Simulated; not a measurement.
# Al4Ni3Pd: the cost of one run

Method: DFT PBE, scalar-relativistic, plane waves, PAW.

1 further run of the same task is left out (it didn't finish).

### Step 1. The system as given

It takes space group P4/mmm (No. 123, tetragonal). Conventional cell: a = 2.926 Å, b = 2.926 Å, c = 11.897 Å, α = 90.00°, β = 90.00°, γ = 90.00°. Al (site symmetry 4mm) has 4 Ni at 2.51 Å and 4 Pd at 2.66 Å and 5 Al at 2.85 to 2.93 Å as nearest neighbours. Al (site symmetry 4mm) has 8 Ni at 2.51 Å and 6 Al at 2.85 to 2.93 Å as nearest neighbours. Ni (site symmetry 4mm) has 8 Al at 2.51 Å and 5 Ni at 2.85 to 2.93 Å as nearest neighbours. Around Ni (site symmetry 4/mmm) lie 8 Al at 2.51 Å and 6 Ni at 2.85 to 2.93 Å. Around Pd (site symmetry 4/mmm) lie 8 Al at 2.66 Å and 4 Pd at 2.93 Å.

Structure file:

```cif
data_structure
_symmetry_space_group_name_H-M 'P 1'
_symmetry_Int_Tables_number 1
_cell_length_a 2.9257
_cell_length_b 2.9257
_cell_length_c 11.8975
_cell_angle_alpha 90.000
_cell_angle_beta 90.000
_cell_angle_gamma 90.000
_cell_volume 101.84
loop_
_atom_site_label
_atom_site_type_symbol
_atom_site_fract_x
_atom_site_fract_y
_atom_site_fract_z
_atom_site_occupancy
Al1 Al 0.00000 0.00000 0.85977 1
Al2 Al 0.00000 0.00000 0.14023 1
Al3 Al 0.00000 0.00000 0.37990 1
Al4 Al 0.00000 0.00000 0.62010 1
Ni1 Ni 0.50000 0.50000 0.26026 1
Ni2 Ni 0.50000 0.50000 0.50000 1
Ni3 Ni 0.50000 0.50000 0.73974 1
Pd1 Pd 0.50000 0.50000 0.00000 1
```

The cell was relaxed beforehand at this level, from a generated guess; it is a trial structure. At a tolerance of 0.05 Å it has space group P4/mmm (No. 123); it has 12.73 Å³/atom, an uncorrected energy of -0.70 eV/atom over the elements and, on its mesh, gap none (metal).

### Step 2. The cell scaled to 0.97 of its volume

Contents of input.yaml:

```yaml
crystal:
  lattice:
    - [2.8961057383, 0.0, 0.0]
    - [0.0, 2.8961057383, 0.0]
    - [0.0, 0.0, 11.7772741269]
  atoms:
    - { symbol: Al, position: [0.0, 0.0, 0.8597679516] }
    - { symbol: Al, position: [0.0, 0.0, 0.1402320484] }
    - { symbol: Al, position: [0.0, 0.0, 0.3799036233] }
    - { symbol: Al, position: [0.0, 0.0, 0.6200963767] }
    - { symbol: Ni, position: [0.5, 0.5, 0.2602572351] }
    - { symbol: Ni, position: [0.5, 0.5, 0.5] }
    - { symbol: Ni, position: [0.5, 0.5, 0.7397427649] }
    - { symbol: Pd, position: [0.5, 0.5, 0.0] }
basis:
  ecutwfc: 420
kpoints:
  mp_grid: { grid: [12, 12, 4] }
hamiltonian:
  xc: pbe
scf:
  occupations: { method: gaussian, width: 0.1 }
output:
  forces: true
  stress: true
  eigenvalues: true
relax:
  adjacent_minimum: "off"
  f_tol: 0.01
  max_steps: 30
  cell: { stress_tol: 0.1, fix: [volume] }
```

Run with:

```sh
> dft run input.yaml --threads 1 --pin off --max-ram 2560MiB --backend cpu --events-out ev --progress --plain --runs-dir out
```

What time and memory should one allow on 1 thread of Intel Xeon Platinum 8488C (Sapphire Rapids), shared host?

About 55 s, with a peak of 0.65 GiB.
